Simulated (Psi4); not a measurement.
**SOGGA11-X/def2-TZVPP (core potential) run of CH4Cd (CdMeH)**

What is the energy change on altering one bond length of CH4Cd (CdMeH) at SOGGA11-X/def2-TZVPP (core potential)? 

The calculation is run with Psi4 1.11.

3 further runs of the same task are left out: 3 set aside as unsound or not needed.

### 1 The system as given

The species is CH4Cd (6 atoms), meant as a singlet with charge 0. SMILES: `[H][Cd][CH3]`. The shape comes from GFN2-xTB, which is rough for such elements, and wasn't checked as a minimum.

Bond lengths: Cd1–C2 2.176 Å, C2–H3 1.090 Å, C2–H4 1.091 Å, C2–H5 1.091 Å, Cd1–H6 1.719 Å. Angles: Cd1–C2–H3 112.6°, Cd1–C2–H4 112.1°, Cd1–C2–H5 111.3°, C2–Cd1–H6 177.4°, H3–C2–H4 106.8°, H3–C2–H5 106.8°, H4–C2–H5 106.9°.

### 2 The charge distribution at SOGGA11-X/def2-TZVPP (core potential)

ch4cd.in reads:

```
memory 1600 mb

molecule mol {
  0 1
  Cd
  C 1 R2
  H 2 R3 1 A3
  H 2 R4 3 A4 1 D4
  H 2 R5 3 A5 4 D5
  H 1 R6 5 A6 2 D6

  R2 = 2.176459
  R3 = 1.090203
  A3 = 112.64626
  R4 = 1.090637
  A4 = 106.7546
  D4 = 123.45934
  R5 = 1.090957
  A5 = 106.80623
  D5 = 114.04618
  R6 = 1.718864
  A6 = 155.98098
  D6 = 177.65414
  symmetry c1
}

set {
  basis    def2-TZVPP
  scf_type direct
}

e, wfn = energy("sogga11-x", return_wfn=True)
oeprop(wfn, "MULTIPOLE(3)", "WIBERG_LOWDIN_INDICES", "QUADRUPOLE")
```

On the command line:

```bash
psi4 ch4cd.in ch4cd.out -n 1
```

ch4cd.out:

```text
[...]
    !!!  WARNING: ECP capability is in beta. Please check occupations closely.  !!!
[...]
  Running in c1 symmetry.
[...]
  Nuclear repulsion =   57.586478524640306
[...]
  Multiplicity = 1
[...]
  Nalpha       = 15
  Nbeta        = 15
[...]
    Number of basis functions: 143
[...]
   @DF-RKS iter   1:  -208.03314504875007   -7.66762e-01   4.77455e-03 DIIS/ADIIS
[...]
   @RKS iter  10:  -208.29032220530206   -8.08603e-08   2.83317e-07 DIIS
[...]
    Orbital Energies [Eh]
    ---------------------
    Doubly Occupied:
       1A    -10.418274     2A     -4.343503     3A     -2.819714
       4A     -2.819709     5A     -2.814094     6A     -0.742733
       7A     -0.594185     8A     -0.588084     9A     -0.588063
      10A     -0.584923    11A     -0.584917    12A     -0.423762
      13A     -0.423492    14A     -0.355576    15A     -0.292002
[...]
  @RKS Final Energy:  -208.29032220530206
   => Energetics <=
    Nuclear Repulsion Energy =             57.5864785246403059
    One-Electron Energy =                -465.0952454703890453
    Two-Electron Energy =                 213.1041794130193807
    DFT Exchange-Correlation Energy =     -13.8857346725727133
    Empirical Dispersion Energy =           0.0000000000000000
    VV10 Nonlocal Energy =                  0.0000000000000000
    Total Energy =                       -208.2903222053020613
[...]
 Multipole Moments:
 ------------------------------------------------------------------------------------
     Multipole            Electronic (a.u.)      Nuclear  (a.u.)        Total (a.u.)
 ------------------------------------------------------------------------------------
 L = 1.  Multiply by 2.5417464519 to convert [e a0] to [Debye]
 Dipole X            :         -0.1080822            0.0852830           -0.0227992
 Dipole Y            :         -0.1358261            0.1076512           -0.0281749
 Dipole Z            :        -21.8690978           22.0383607            0.1692629
 Magnitude           :                                                    0.1730998
 L = 2.  Multiply by 1.3450342976 to convert [e a0^2] to [Debye ang]
 Quadrupole XX       :        -26.2758144            5.4901320          -20.7856824
 Quadrupole XY       :         -0.0148346            0.0132550           -0.0015797
[...]
```

It took 9.6 s on 1 thread of Intel Xeon 6975P-C (Granite Rapids), shared host; peak memory 0.72 GiB.

### 3 The distorted shape, same level

ch4cd.py reads:

```python
import psi4

psi4.set_memory('1600 MB')
psi4.set_num_threads(1)
psi4.core.set_output_file('output.dat', False)

molecule = psi4.geometry("""
Cd     0.669097    -1.310975    -2.017357
C      0.675567    -1.338105     0.158923
H     -0.440930     0.901040     1.239670
H      1.684817    -1.413725     0.565353
H      0.113697    -2.189215     0.546353
H      0.647237    -1.366445    -3.735187
symmetry c1
""")

psi4.set_options({
    'basis': 'def2-TZVPP',
    'reference': 'rks',
    'scf_type': 'direct',
})

E, wfn = psi4.energy("sogga11-x", return_wfn=True)
psi4.oeprop(wfn, "MULTIPOLE(3)", "WIBERG_LOWDIN_INDICES", "QUADRUPOLE", title="SOGGA11-X")
print('E =', round(E, 9))
```

On the command line:

```bash
python ch4cd.py
```

output.dat:

```text
[...]
    !!!  WARNING: ECP capability is in beta. Please check occupations closely.  !!!
[...]
  Running in c1 symmetry.
[...]
  Nuclear repulsion =   54.325809609451369
[...]
  Multiplicity = 1
[...]
  Nalpha       = 15
  Nbeta        = 15
[...]
    Number of basis functions: 143
[...]
   @DF-RKS iter   1:  -207.46480592299696   -4.75019e-01   6.03307e-03 DIIS/ADIIS
[...]
   @RKS iter  14:  -208.08019924728296   -1.22327e-07   1.67231e-07 DIIS
[...]
    Orbital Energies [Eh]
    ---------------------
    Doubly Occupied:
       1A    -10.503256     2A     -4.365241     3A     -2.841372
       4A     -2.841293     5A     -2.836281     6A     -0.745727
       7A     -0.615535     8A     -0.609551     9A     -0.609291
      10A     -0.606846    11A     -0.604838    12A     -0.460796
      13A     -0.377930    14A     -0.331136    15A     -0.259152
[...]
  @RKS Final Energy:  -208.08019924728296
   => Energetics <=
    Nuclear Repulsion Energy =             54.3258096094513689
    One-Electron Energy =                -457.8162530392973508
    Two-Electron Energy =                 209.1622242309671549
    DFT Exchange-Correlation Energy =     -13.7519800484041230
    Empirical Dispersion Energy =           0.0000000000000000
    VV10 Nonlocal Energy =                  0.0000000000000000
    Total Energy =                       -208.0801992472829625
[...]
 Multipole Moments:
 ------------------------------------------------------------------------------------
     Multipole            Electronic (a.u.)      Nuclear  (a.u.)        Total (a.u.)
 ------------------------------------------------------------------------------------
 L = 1.  Multiply by 2.5417464519 to convert [e a0] to [Debye]
 Dipole X            :          1.3504310           -0.9342895            0.4161416
 Dipole Y            :         -2.3236948            1.5389926           -0.7847021
 Dipole Z            :        -23.4495511           22.9752068           -0.4743443
 Magnitude           :                                                    1.0069428
 L = 2.  Multiply by 1.3450342976 to convert [e a0^2] to [Debye ang]
 Quadrupole XX       :        -31.0105796            9.1699498          -21.8406298
 Quadrupole XY       :          8.5099542           -7.3702784            1.1396758
[...]
```

On the terminal:

```text
E = -208.080199247
```

Run time: 13 s. Hardware: 1 thread of Intel Xeon 6975P-C (Granite Rapids), shared host; peak memory 0.68 GiB.

### 4 Outcome

At SOGGA11-X/def2-TZVPP (core potential):

| quantity | value |
| --- | --- |
| first shape: total energy | -208.29032 Eh |
| first shape: dipole moment | 0.44 D |
| first shape: HOMO energy | -7.95 eV |
| first shape: LUMO energy | -0.20 eV |
| first shape: HOMO–LUMO gap | 7.74 eV |
| distorted shape: total energy | -208.08020 Eh |
| distorted shape: dipole moment | 2.56 D |
| distorted shape: HOMO energy | -7.05 eV |
| distorted shape: LUMO energy | -3.23 eV |
| distorted shape: HOMO–LUMO gap | 3.82 eV |
| energy change with the C2–H3 bond stretched from 1.090 to 2.725 Å | 5.718 eV |

**Reading.** One bond (distorted shape) is far stretched, which a spin-restricted single reference describes badly; a broken-symmetry solution may lie lower. With the C2–H3 bond stretched from 1.090 to 2.725 Å the energy rises by 5.72 eV (552 kJ/mol). The first shape isn't relaxed at this level, so the change isn't measured from a minimum. A restricted reference can't describe the breaking bond well at this length.
